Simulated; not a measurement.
# Alloy of MoS2 and WSe2 (12 of 36 Mo sites, 24 of 72 S sites exchanged), 108 atoms, part 2 of 2

unnamed code, PAW. Earlier steps stand in the parts before.

### 3 HSE06 on the final geometry

in.yaml reads:

```yaml
crystal:
  lattice:
    - [19.095566, 0.000542, 0.000000]
    - [-9.547313, 16.531526, 0.000000]
    - [0.000000, 0.000000, 18.000000]
  atoms:
    - { symbol: Mo, position: [0.054744, 0.111430, 0.499081] }
    - { symbol: Mo, position: [0.057165, 0.443264, 0.499163] }
    - { symbol: Mo, position: [0.056017, 0.778462, 0.500504] }
    - { symbol: Mo, position: [0.222014, 0.112693, 0.499674] }
    - { symbol: Mo, position: [0.222036, 0.277764, 0.498758] }
    - { symbol: Mo, position: [0.222290, 0.443151, 0.501398] }
    - { symbol: Mo, position: [0.224728, 0.613156, 0.501716] }
    - { symbol: Mo, position: [0.221577, 0.776563, 0.501827] }
    - { symbol: Mo, position: [0.387324, 0.276374, 0.497936] }
    - { symbol: Mo, position: [0.387258, 0.443457, 0.499733] }
    - { symbol: Mo, position: [0.389273, 0.612378, 0.503572] }
    - { symbol: Mo, position: [0.388695, 0.777807, 0.502019] }
    - { symbol: Mo, position: [0.388478, 0.942264, 0.501613] }
    - { symbol: Mo, position: [0.554190, 0.277098, 0.496941] }
    - { symbol: Mo, position: [0.554106, 0.778271, 0.502632] }
    - { symbol: Mo, position: [0.554236, 0.942594, 0.499417] }
    - { symbol: Mo, position: [0.721397, 0.110600, 0.498788] }
    - { symbol: Mo, position: [0.722788, 0.779412, 0.502885] }
    - { symbol: Mo, position: [0.720690, 0.941969, 0.500481] }
    - { symbol: Mo, position: [0.891159, 0.111521, 0.499831] }
    - { symbol: Mo, position: [0.889056, 0.275793, 0.498936] }
    - { symbol: Mo, position: [0.888484, 0.444990, 0.495757] }
    - { symbol: Mo, position: [0.890717, 0.613504, 0.497572] }
    - { symbol: Mo, position: [0.888331, 0.945330, 0.501595] }
    - { symbol: W, position: [0.056120, 0.277487, 0.499332] }
    - { symbol: W, position: [0.056065, 0.613150, 0.498361] }
    - { symbol: W, position: [0.056589, 0.944802, 0.500859] }
    - { symbol: W, position: [0.221498, 0.944115, 0.502141] }
    - { symbol: W, position: [0.388557, 0.112682, 0.500590] }
    - { symbol: W, position: [0.556699, 0.112231, 0.498150] }
    - { symbol: W, position: [0.554683, 0.443158, 0.496715] }
    - { symbol: W, position: [0.554794, 0.611441, 0.501475] }
    - { symbol: W, position: [0.720771, 0.276771, 0.496836] }
    - { symbol: W, position: [0.719385, 0.442475, 0.495529] }
    - { symbol: W, position: [0.721506, 0.611869, 0.499509] }
    - { symbol: W, position: [0.890114, 0.777828, 0.502202] }
    - { symbol: S, position: [0.111057, 0.057073, 0.584460] }
    - { symbol: S, position: [0.111360, 0.222161, 0.585184] }
    - { symbol: S, position: [0.110688, 0.387125, 0.586107] }
    - { symbol: S, position: [0.109657, 0.721394, 0.586412] }
    - { symbol: S, position: [0.110606, 0.888613, 0.587408] }
    - { symbol: S, position: [0.277787, 0.223459, 0.584946] }
    - { symbol: S, position: [0.277300, 0.386785, 0.586024] }
    - { symbol: S, position: [0.278202, 0.722836, 0.587940] }
    - { symbol: S, position: [0.445170, 0.224235, 0.584704] }
    - { symbol: S, position: [0.444451, 0.387598, 0.582640] }
    - { symbol: S, position: [0.443981, 0.723510, 0.588826] }
    - { symbol: S, position: [0.445423, 0.888770, 0.587159] }
    - { symbol: S, position: [0.610287, 0.055065, 0.583157] }
    - { symbol: S, position: [0.611008, 0.223369, 0.583503] }
    - { symbol: S, position: [0.609885, 0.387794, 0.582725] }
    - { symbol: S, position: [0.609811, 0.552896, 0.583757] }
    - { symbol: S, position: [0.610343, 0.889750, 0.586877] }
    - { symbol: S, position: [0.776647, 0.388834, 0.580415] }
    - { symbol: S, position: [0.777889, 0.890243, 0.587637] }
    - { symbol: S, position: [0.945611, 0.056805, 0.586338] }
    - { symbol: S, position: [0.945736, 0.222337, 0.585437] }
    - { symbol: S, position: [0.943874, 0.555415, 0.581594] }
    - { symbol: S, position: [0.945532, 0.721397, 0.586337] }
    - { symbol: S, position: [0.110873, 0.222325, 0.412868] }
    - { symbol: S, position: [0.113150, 0.388477, 0.413780] }
    - { symbol: S, position: [0.112720, 0.724728, 0.414001] }
    - { symbol: S, position: [0.112083, 0.889436, 0.414800] }
    - { symbol: S, position: [0.276999, 0.054849, 0.416287] }
    - { symbol: S, position: [0.276487, 0.221768, 0.412561] }
    - { symbol: S, position: [0.277122, 0.389369, 0.413749] }
    - { symbol: S, position: [0.279419, 0.556080, 0.417862] }
    - { symbol: S, position: [0.278814, 0.723217, 0.415703] }
    - { symbol: S, position: [0.276769, 0.887957, 0.417336] }
    - { symbol: S, position: [0.442377, 0.220555, 0.412147] }
    - { symbol: S, position: [0.443509, 0.557118, 0.417160] }
    - { symbol: S, position: [0.443793, 0.721936, 0.416579] }
    - { symbol: S, position: [0.442630, 0.886723, 0.414858] }
    - { symbol: S, position: [0.609916, 0.221511, 0.411000] }
    - { symbol: S, position: [0.608483, 0.387078, 0.410006] }
    - { symbol: S, position: [0.610942, 0.723665, 0.417997] }
    - { symbol: S, position: [0.609608, 0.886427, 0.414753] }
    - { symbol: S, position: [0.777899, 0.221138, 0.413780] }
    - { symbol: S, position: [0.778920, 0.724999, 0.417006] }
    - { symbol: S, position: [0.777633, 0.887905, 0.415444] }
    - { symbol: S, position: [0.943864, 0.054333, 0.413926] }
    - { symbol: S, position: [0.945618, 0.221473, 0.413156] }
    - { symbol: S, position: [0.946022, 0.725748, 0.413773] }
    - { symbol: S, position: [0.944133, 0.888853, 0.417071] }
    - { symbol: Se, position: [0.110341, 0.555734, 0.593415] }
    - { symbol: Se, position: [0.277131, 0.057538, 0.596350] }
    - { symbol: Se, position: [0.277008, 0.554582, 0.597424] }
    - { symbol: Se, position: [0.277206, 0.887557, 0.597228] }
    - { symbol: Se, position: [0.446224, 0.056772, 0.594056] }
    - { symbol: Se, position: [0.443665, 0.553346, 0.597020] }
    - { symbol: Se, position: [0.610512, 0.722802, 0.597633] }
    - { symbol: Se, position: [0.777881, 0.055342, 0.593244] }
    - { symbol: Se, position: [0.776690, 0.222289, 0.593590] }
    - { symbol: Se, position: [0.777619, 0.553536, 0.591402] }
    - { symbol: Se, position: [0.777603, 0.721380, 0.597032] }
    - { symbol: Se, position: [0.943548, 0.389103, 0.591435] }
    - { symbol: Se, position: [0.945566, 0.890442, 0.596966] }
    - { symbol: Se, position: [0.110617, 0.055295, 0.404231] }
    - { symbol: Se, position: [0.114441, 0.556883, 0.406026] }
    - { symbol: Se, position: [0.442107, 0.053754, 0.406171] }
    - { symbol: Se, position: [0.441753, 0.387947, 0.402698] }
    - { symbol: Se, position: [0.610252, 0.053671, 0.403282] }
    - { symbol: Se, position: [0.610192, 0.557762, 0.403440] }
    - { symbol: Se, position: [0.778305, 0.054045, 0.406102] }
    - { symbol: Se, position: [0.776386, 0.387347, 0.400469] }
    - { symbol: Se, position: [0.777811, 0.557754, 0.403635] }
    - { symbol: Se, position: [0.945743, 0.387300, 0.404437] }
    - { symbol: Se, position: [0.946051, 0.558121, 0.401771] }
kpoints:
  mp_grid: { grid: [1, 1, 1] }
hamiltonian:
  xc: hse06
scf:
  occupations: { method: fermi_dirac, width: 0.01 }
output:
  forces: true
  eigenvalues: true
  populations: true
  eigenstates: { kpoints: [[0, 0, 0]], e_range: [-6.0, 6.0], localisation: true }
```

Log:

```text
Pseudopotentials: kind: paw
Functional definition: HSE06
  parameter a = 0.25
  parameter omega = 0.11/bohr
  exchange = pbe_x - a*pbe_x_sr(omega) + a*exact_x_sr(omega)
  correlation = pbe_c
Crystal: 108 atoms, lattice volume = 5682.312 Å³
Basis set: ecut = 420 eV, 111045 PW (Γ), exchange–correlation on 256×256×250 points (8 copies of the dense FFT grid, shifted against one another)
Bands: 706, of which v1, the nominal top of the filled ones, is band 588 counted from 1 (587 counted from 0)
Symmetry: 1 space group operations
Space group: P1 (ITA 1), of the structure as read, at distance tolerance 1.8e-4 Å
k-points: 1
Non-local potential: Mo, projectors of the file, l = 0: 3, l = 1: 2, l = 2: 2, l = 3: 1
Non-local potential: W, projectors of the file, l = 0: 3, l = 1: 2, l = 2: 2, l = 3: 1
Non-local potential: S, projectors of the file, l = 0: 2, l = 1: 2, l = 2: 2
Non-local potential: Se, projectors of the file, l = 0: 2, l = 1: 2, l = 2: 3, l = 3: 1
PAW form: soft (Blöchl's): semilocal exchange-correlation on the pseudo side does not see the compensation charge
PAW frozen core: Mo, regenerated for the run's functional, and the local potential with it (the file was generated under x = pbe(κ = 0.804, μ = 0.2195149727645171), c = pbe(β = 0.06672455060314922))
PAW frozen core: W, regenerated for the run's functional, and the local potential with it (the file was generated under x = pbe(κ = 0.804, μ = 0.2195149727645171), c = pbe(β = 0.06672455060314922))
PAW frozen core: S, regenerated for the run's functional, and the local potential with it (the file was generated under x = pbe(κ = 0.804, μ = 0.2195149727645171), c = pbe(β = 0.06672455060314922))
PAW frozen core: Se, regenerated for the run's functional, and the local potential with it (the file was generated under x = pbe(κ = 0.804, μ = 0.2195149727645171), c = pbe(β = 0.06672455060314922))
PAW one-centre angular grid: Mo, 590 points (default); XC on 64 Gauss nodes
PAW one-centre angular grid: W, 590 points (default); XC on 64 Gauss nodes
PAW one-centre angular grid: S, 110 points (default); XC on 64 Gauss nodes
PAW one-centre angular grid: Se, 590 points (default); XC on 64 Gauss nodes
Initial density: superposition of atomic densities (neutral atoms: chi_scale 0, normalization atom), corrected by the library's trained network
Initial wavefunctions: pseudopotential atomic-orbital guess
Functional: x = pbe(κ = 0.804, μ = 0.2195149727645171), c = pbe(β = 0.06672455060314922), warm-up for x = pbe(κ = 0.804, μ = 0.2195149727645171) + 0.25 (exact − pbe) at short range (hse, ω = 0.20786987370883472 Å⁻¹), c = pbe(β = 0.06672455060314922); HSE06 as pw.x's `hse` composes it (authors' and Libxc's form: `xc: wpbeh`)
SCF iter   1: F=—  HF=-418203.711750 eV  |F-HF|=—  |Δ(HF+E_count)|=         —  Δρ=3.47e-3  dr2=4.86e-1  ethr=1.77e-3  ⟨swp⟩=10.0  Hψ=2944  notcnv=0
preconditioner: auto → none  [insulator: Δε(μ)=1.721 eV  Ē_g=7.984 eV  σ=0.010 eV  W_gap=1.00  n_scr=888 (ndim 8)  ℏωp=12.5 eV  f_vac=0.630  D(μ)=0.00/eV (n_scr^D=0)]
SCF iter   2: F=—  HF=-418204.142993 eV  |F-HF|=—  |Δ(HF+E_count)|=   4.31e-1  Δρ=3.41e-3  dr2=2.84e0  ethr=4.13e-5  ⟨swp⟩=9.0  Hψ=2209  notcnv=0  defer=32
SCF iter   3: F=—  HF=-418204.020325 eV  |F-HF|=—  |Δ(HF+E_count)|=   1.23e-1  Δρ=2.59e-3  dr2=1.43e0  ethr=4.13e-5  ⟨swp⟩=16.0  Hψ=2281  notcnv=0  defer=6
SCF iter   4: F=—  HF=-418203.949062 eV  |F-HF|=—  |Δ(HF+E_count)|=   7.13e-2  Δρ=1.47e-3  dr2=3.26e-1  ethr=4.13e-5  ⟨swp⟩=14.0  Hψ=1588  notcnv=0  defer=2
SCF iter   5: F=—  HF=-418203.947636 eV  |F-HF|=—  |Δ(HF+E_count)|=   1.43e-3  Δρ=6.84e-4  dr2=6.37e-2  ethr=2.78e-5  ⟨swp⟩=6.0  Hψ=1589  notcnv=0
iter 6 solved again at ethr=4.14e-7 eV; its pass at ethr=5.42e-6 eV (dr2=4.86e-3 eV) is discarded
SCF iter   6: F=—  HF=-418203.951268 eV  |F-HF|=—  |Δ(HF+E_count)|=   3.63e-3  Δρ=3.22e-4  dr2=5.40e-3  ethr=4.14e-7  ⟨swp⟩=7.0  Hψ=3641  notcnv=0  defer=25
SCF iter   7: F=—  HF=-418203.952962 eV  |F-HF|=—  |Δ(HF+E_count)|=   1.69e-3  Δρ=1.94e-4  dr2=2.08e-3  ethr=4.14e-7  ⟨swp⟩=12.0  Hψ=1685  notcnv=0  defer=6
SCF iter   8: F=—  HF=-418203.953581 eV  |F-HF|=—  |Δ(HF+E_count)|=   6.19e-4  Δρ=1.16e-4  dr2=7.98e-4  ethr=1.77e-7  ⟨swp⟩=6.0  Hψ=1350  notcnv=0  defer=3
SCF iter   9: F=-418203.953789 eV  HF=-418203.953844 eV  |F-HF|=5.51e-5  |Δ(HF+E_count)|=   2.63e-4  Δρ=5.36e-5  dr2=1.58e-4  ethr=6.79e-8  ⟨swp⟩=5.0  Hψ=1342  notcnv=0  defer=3
SCF 1 stopped early in 9 iterations: F = -418203.953789 eV  dr2 = 1.58e-4
Initial density: handed on by an earlier stage of this run
Initial wavefunctions: those handed on with the density
Functional: x = pbe(κ = 0.804, μ = 0.2195149727645171) + 0.25 (exact − pbe) at short range (hse, ω = 0.20786987370883472 Å⁻¹), c = pbe(β = 0.06672455060314922); HSE06 as pw.x's `hse` composes it (authors' and Libxc's form: `xc: wpbeh`)
Exchange kernel: α = 0.2500, screened, ω = 0.2079 Å⁻¹, Wigner–Seitz truncation, v(0) = 1042.9666 eV·Å³, q-mesh 1×1×1, nearest image of the exchange supercell L = 18.00 Å, pair-density grid 80×80×80, without the augmentation charges, whose exchange is taken in its separable form (sized by the pseudopotential files, 120×120×125 at the most)
Frozen-core exchange: fock
SCF iter   1: F=—  HF=-418325.554783 eV  |F-HF|=—  |Δ(HF+E_count)|=         —  Δρ=6.12e-3  dr2=4.48e0  ethr=1.35e-7  ⟨swp⟩=20.0  Hψ=4075  notcnv=1
preconditioner: auto → none  [insulator: Δε(μ)=2.239 eV  Ē_g=9.406 eV  σ=0.010 eV  W_gap=1.00  n_scr=888 (ndim 8)  ℏωp=12.5 eV  f_vac=0.630  D(μ)=0.00/eV (n_scr^D=0)]
SCF iter   2: F=—  HF=-418326.862401 eV  |F-HF|=—  |Δ(HF+E_count)|=    1.31e0  Δρ=8.82e-3  dr2=1.55e1  ethr=1.35e-7  ⟨swp⟩=11.0  Hψ=3753  notcnv=0  recentre
SCF iter   3: F=—  HF=-418324.734335 eV  |F-HF|=—  |Δ(HF+E_count)|=    2.13e0  Δρ=2.53e-3  dr2=7.34e-1  ethr=1.35e-7  ⟨swp⟩=9.0  Hψ=3598  notcnv=0
SCF iter   4: F=—  HF=-418324.935761 eV  |F-HF|=—  |Δ(HF+E_count)|=   2.01e-1  Δρ=1.72e-3  dr2=3.82e-1  ethr=1.35e-7  ⟨swp⟩=6.0  Hψ=3101  notcnv=0
SCF iter   5: F=—  HF=-418324.872742 eV  |F-HF|=—  |Δ(HF+E_count)|=   6.30e-2  Δρ=7.12e-4  dr2=1.09e-1  ethr=1.35e-7  ⟨swp⟩=6.0  Hψ=3048  notcnv=0
SCF iter   6: F=—  HF=-418324.861916 eV  |F-HF|=—  |Δ(HF+E_count)|=   1.08e-2  Δρ=4.25e-4  dr2=1.20e-2  ethr=1.35e-7  ⟨swp⟩=5.0  Hψ=2317  notcnv=0
SCF iter   7: F=—  HF=-418324.890913 eV  |F-HF|=—  |Δ(HF+E_count)|=   2.90e-2  Δρ=5.40e-4  dr2=5.18e-2  ethr=1.35e-7  ⟨swp⟩=5.0  Hψ=2352  notcnv=0
SCF iter   8: F=—  HF=-418324.884721 eV  |F-HF|=—  |Δ(HF+E_count)|=   6.19e-3  Δρ=1.41e-4  dr2=5.27e-3  ethr=1.35e-7  ⟨swp⟩=5.0  Hψ=2293  notcnv=0
hybrid outer 1: dexx = +3.544e-1 eV, tail = 9.49e-4 eV
SCF iter   1: F=—  HF=-418324.887718 eV  |F-HF|=—  |Δ(HF+E_count)|=         —  Δρ=3.34e-5  dr2=1.47e-4  ethr=4.03e-7  ⟨swp⟩=10.0  Hψ=1520  notcnv=0
preconditioner: auto → none  [insulator: Δε(μ)=2.192 eV  Ē_g=9.320 eV  σ=0.010 eV  W_gap=1.00  n_scr=888 (ndim 8)  ℏωp=12.5 eV  f_vac=0.631  D(μ)=0.00/eV (n_scr^D=0)]
SCF iter   2: F=—  HF=-418324.887733 eV  |F-HF|=—  |Δ(HF+E_count)|=   1.54e-5  Δρ=2.27e-5  dr2=1.38e-4  ethr=8.99e-9  ⟨swp⟩=4.0  Hψ=1860  notcnv=0
SCF iter   3: F=—  HF=-418324.887721 eV  |F-HF|=—  |Δ(HF+E_count)|=   1.18e-5  Δρ=9.92e-6  dr2=7.35e-6  ethr=8.28e-9  ⟨swp⟩=3.0  Hψ=1297  notcnv=0
SCF iter   4: F=—  HF=-418324.887730 eV  |F-HF|=—  |Δ(HF+E_count)|=   8.40e-6  Δρ=8.56e-6  dr2=6.94e-6  ethr=4.30e-10  ⟨swp⟩=7.0  Hψ=1787  notcnv=0
SCF iter   5: F=—  HF=-418324.887730 eV  |F-HF|=—  |Δ(HF+E_count)|=   2.54e-7  Δρ=5.36e-6  dr2=6.61e-6  ethr=4.30e-10  ⟨swp⟩=3.0  Hψ=1541  notcnv=0
SCF iter   6: F=—  HF=-418324.887729 eV  |F-HF|=—  |Δ(HF+E_count)|=   6.28e-7  Δρ=2.83e-6  dr2=8.78e-7  ethr=4.30e-10  ⟨swp⟩=3.0  Hψ=1298  notcnv=0
SCF iter   7: F=—  HF=-418324.887729 eV  |F-HF|=—  |Δ(HF+E_count)|=   5.41e-8  Δρ=1.91e-6  dr2=4.80e-7  ethr=7.05e-11  ⟨swp⟩=3.0  Hψ=1622  notcnv=0
SCF iter   8: F=—  HF=-418324.887729 eV  |F-HF|=—  |Δ(HF+E_count)|=   4.61e-8  Δρ=7.52e-7  dr2=1.25e-7  ethr=3.67e-11  ⟨swp⟩=3.0  Hψ=1306  notcnv=0
SCF iter   9: F=—  HF=-418324.887729 eV  |F-HF|=—  |Δ(HF+E_count)|=   3.07e-7  Δρ=1.25e-6  dr2=2.76e-7  ethr=1.24e-11 (applied; sched 6.01e-12)  ⟨swp⟩=9.0  Hψ=1820  notcnv=0  defer=6
SCF iter  10: F=-418324.887729 eV  HF=-418324.887729 eV  |F-HF|=1.39e-8  |Δ(HF+E_count)|=   3.33e-8  Δρ=5.10e-7  dr2=1.79e-8  ethr=1.22e-11 (applied; sched 6.01e-12)  ⟨swp⟩=3.0  Hψ=1296  notcnv=0
SCF 3 converged in 10 iterations: F = -418324.887729 eV  dr2 = 1.79e-8
  Residual-converged pass: ⟨swp⟩=3.0  Hψ=1375  notcnv=0  max |occ|·‖R‖ = 3.2e-6 eV (tolerance 3.3e-6 eV)  dr2=1.72e-8  dr2_onsite=1.94e-9  max |Δocc| = 0.0e0
[... from here the SCF cycle lines were not kept, up to the last twenty ...]
hybrid outer 2: dexx = +1.108e-5 eV, tail = 3.64e-7 eV, Δε = 3.98e-3 eV (about 1.21e-4 eV left of the loop's levels), ΔF = 1.12e-2 eV/Å (tail 1.53e-3)
SCF iter   1: F=—  HF=-418324.887731 eV  |F-HF|=—  |Δ(HF+E_count)|=         —  Δρ=7.66e-7  dr2=3.58e-8  ethr=1.55e-10  ⟨swp⟩=18.0  Hψ=1960  notcnv=0
SCF iter   2: F=—  HF=-418324.887731 eV  |F-HF|=—  |Δ(HF+E_count)|=   1.40e-9  Δρ=6.64e-7  dr2=8.67e-8  ethr=2.37e-11 (applied; sched 2.65e-12)  ⟨swp⟩=3.0  Hψ=1372  notcnv=0
SCF iter   3: F=—  HF=-418324.887731 eV  |F-HF|=—  |Δ(HF+E_count)|=   1.63e-9  Δρ=5.62e-7  dr2=7.66e-8  ethr=2.24e-11 (applied; sched 2.65e-12)  ⟨swp⟩=2.0  Hψ=1294  notcnv=0
SCF iter   4: F=-418324.887731 eV  HF=-418324.887731 eV  |F-HF|=1.89e-8  |Δ(HF+E_count)|=   6.81e-9  Δρ=3.25e-7  dr2=1.98e-8  ethr=2.24e-11 (applied; sched 2.65e-12)  ⟨swp⟩=2.0  Hψ=1294  notcnv=0
SCF 4 converged in 4 iterations: F = -418324.887731 eV  dr2 = 1.98e-8
  Residual-converged pass: ⟨swp⟩=3.0  Hψ=1247  notcnv=0  max |occ|·‖R‖ = 2.9e-6 eV (tolerance 3.2e-6 eV)  dr2=2.15e-8  dr2_onsite=3.44e-10  max |Δocc| = 0.0e0
hybrid outer 3: dexx = +5.871e-9 eV, tail = 4.03e-8 eV, Δε = 1.20e-4 eV (about 7.95e-5 eV left of the loop's levels), ΔF = 6.37e-5 eV/Å (tail 6.99e-4)
NSCF: frozen V_eff on 1 k-points
hybrid SCF converged: 3 outer / 25 inner (+9 warm-up), last move |dexx| = 5.87e-9 eV, tail = 4.03e-8 eV
Stability not checked: this state was not tested for a lower state beside it, because the functional holds exact exchange (a hybrid, or Hartree-Fock), whose exchange loop this test does not read (fock_operator; see scf.lower_state_search)
Free energy (F): -418324.887731 eV
Harris-Foulkes:  -418324.887731 eV  (|F-HF|=1.89e-8)
Internal energy: -418324.887731 eV  (E = F + TS)
E sigma→0 (E₀):  -418324.887731 eV
Fermi energy:    1.029312 eV
--- Per-component energies (eV) ---
  E_band       = -29446.443192
  E_kinetic    = 23974.723928
  E_local      = -761369.514811  (includes V_loc(G=0)·N_el)
  E_nonlocal   = -9553.480124
  E_hartree    = 367430.833113
  E_xc         = -11860.231077
  E_vxc        = -11942.322145  (∫ρ·V_xc dr)
  E_exx        = -3677.422936  (= α·E_x^exact, valence–valence)
  E_paw        = -253575.700437  (= ΣΔE_a)
  E_vpaw       = 1937.335710  (= ΣTr[D̂ρ^β])
  E_aug_tail   = -0.014088  (compensation charges beyond the density's cutoff)
  E_ewald      = 230381.718873
  E_core_change = -75.800171  (= ΣΔE_core)
  E_smearing   = -0.000000  (= −TS)
  E_closure    = -0.000001  (closes the sum)
  Σ components = -418324.887731   (vs F -418324.887731, Δ=0.00e0)
--- Forces (eV/Å), atoms counted from 1 ---
  atom   1  Mo    -0.02271556    -0.03852759    -0.02354924
  atom   2  Mo    -0.04535653    -0.01008143    -0.00021154
[... 52 atoms left out ...]
  atom  55  S     -0.00552207    -0.00468383    -0.16202356
[... 31 atoms left out ...]
  atom  87  Se     0.00658482     0.01249060    -0.17225911
[... 2 atoms left out ...]
  atom  90  Se    -0.00076129     0.00483972    -0.16199269
[... 1 atom left out ...]
  atom  92  Se    -0.00288232    -0.00978428    -0.16563046
[... 3 atoms left out ...]
  atom  96  Se     0.01568053    -0.01358339    -0.17645892
[... 7 atoms left out ...]
  atom 104  Se     0.00197704     0.00564110     0.16455019
[... 2 atoms left out ...]
  atom 107  Se     0.00048531    -0.01062327     0.17724163
  atom 108  Se    -0.00838461     0.01268115     0.16336412
  max |Σ_I F_I| component: 2.89e-5 eV/Å
--- Band table (eV) ---
  k-point 0: bands = [... 576 lower levels ..., "-0.6305", "-0.6167", "-0.6054", "-0.5927", "-0.5866", "-0.5719", "-0.5533", "-0.5342", "-0.5172", "-0.2918", "-0.0707", "-0.0701", "2.1221", "2.1823", "2.3037", "2.3133", "2.3281", "2.3584", "2.3687", "2.3909", "2.6234", "2.6358", "2.6549", "2.6717", ... 106 higher levels ...]
--- Löwdin populations: 108 sites ---
  site symbol       q [e]
     0     Mo     13.6705
     1     Mo     13.7249
[... 106 atoms left out ...]
  spilling = 0.006927 (of n_electrons = 1176.000000)
```

It took 4.3 min on 1 × data-centre GPU with 11 threads, shared host; peak host memory 18 GiB.

At the Γ point alone the filled levels end at -0.070 eV and the empty ones begin at 2.122 eV, a spacing of 2.19 eV.

The states next to the gap (eigenstates.tsv), from the top filled level:

```tsv
level (eV)	spin	filling	atoms sharing it	main element	its share	largest atom
-0.22	both	2.00	77.0	Mo	0.40	–
0.00	both	2.00	61.5	Mo	0.50	–
0.00	both	2.00	61.3	Mo	0.50	–
2.19	both	0.00	37.3	Mo	0.67	–
2.25	both	0.00	36.5	Mo	0.57	–
2.37	both	0.00	65.9	Mo	0.43	–
2.38	both	0.00	67.2	Mo	0.43	–
2.40	both	0.00	73.3	Mo	0.41	–
```

The largest force by HSE06 is 0.18 eV/Å, on Se96: the geometry is not this level's minimum.

Planar mean of the electrostatic potential energy along c, from the vacuum level:

```
z (Å)  v (eV)
 0.00    0.00
 0.29    0.00
 0.58    0.00
 0.86    0.00
 1.15    0.00
 1.58    0.01
 1.87    0.01
 2.16    0.01
 2.45    0.01
 2.74    0.01
 3.02    0.01
 3.31    0.01
 3.60    0.01
 3.89    0.01
 4.18    0.01
 4.61    0.01
 4.90   -0.01
 5.18   -0.04
 5.47   -0.12
 5.76   -0.32
 6.05   -0.82
 6.34   -2.11
 6.62   -4.87
 6.91   -8.82
 7.20  -11.72
 7.63  -12.84
 7.92  -12.39
 8.21  -12.62
 8.50  -17.38
 8.78  -22.48
 9.07  -23.66
 9.36  -20.14
 9.65  -14.43
 9.94  -11.99
10.22  -12.63
10.66  -12.25
10.94  -10.54
11.23   -6.92
11.52   -3.45
11.81   -1.38
12.10   -0.57
12.38   -0.24
12.67   -0.11
12.96   -0.06
13.25   -0.03
13.68   -0.02
13.97   -0.02
14.26   -0.01
14.54   -0.01
14.83   -0.01
15.12   -0.01
15.41   -0.01
15.70   -0.01
15.98   -0.01
16.27   -0.01
16.70    0.00
16.99    0.00
17.28    0.00
17.57    0.00
17.86    0.00
```

The top filled level lies 6.00 eV and the lowest empty level 3.81 eV below the vacuum level.

### 4 Summary of results

What follows sums up all 2 parts. Changes of volume or cell count from the first structure of part 1.

| level | time | top filled to lowest empty (eV) | top filled below vacuum (eV) |
| --- | --- | --- | --- |
| PBEsol, relaxation | 49 s (GPU) | 1.71 | 5.64 |
| HSE06 | 4.3 min (GPU) | 2.19 | 6.00 |

| quantity | value |
| --- | --- |
| relaxation | 5 recorded steps, 5.08 eV gained |
| largest shift | 0.20 Å (Se108 and others alike) |
| relaxed cell | a = 19.096 Å, b = 19.090 Å, c = 18.000 Å, α = 90.00°, β = 90.00°, γ = 120.01° |

**In words.** Relaxation gains 5.08 eV, with shifts up to 0.20 Å (Se108 and others alike), while the volume changes by -0.1 %. At the same k points, PBEsol gives a spacing 0.48 eV smaller than the 2.19 eV of HSE06. No spin–orbit coupling is included; with elements this heavy it would shift the edges. With one k point the spacing samples only the states that fold onto it, so it can exceed the gap over the zone.
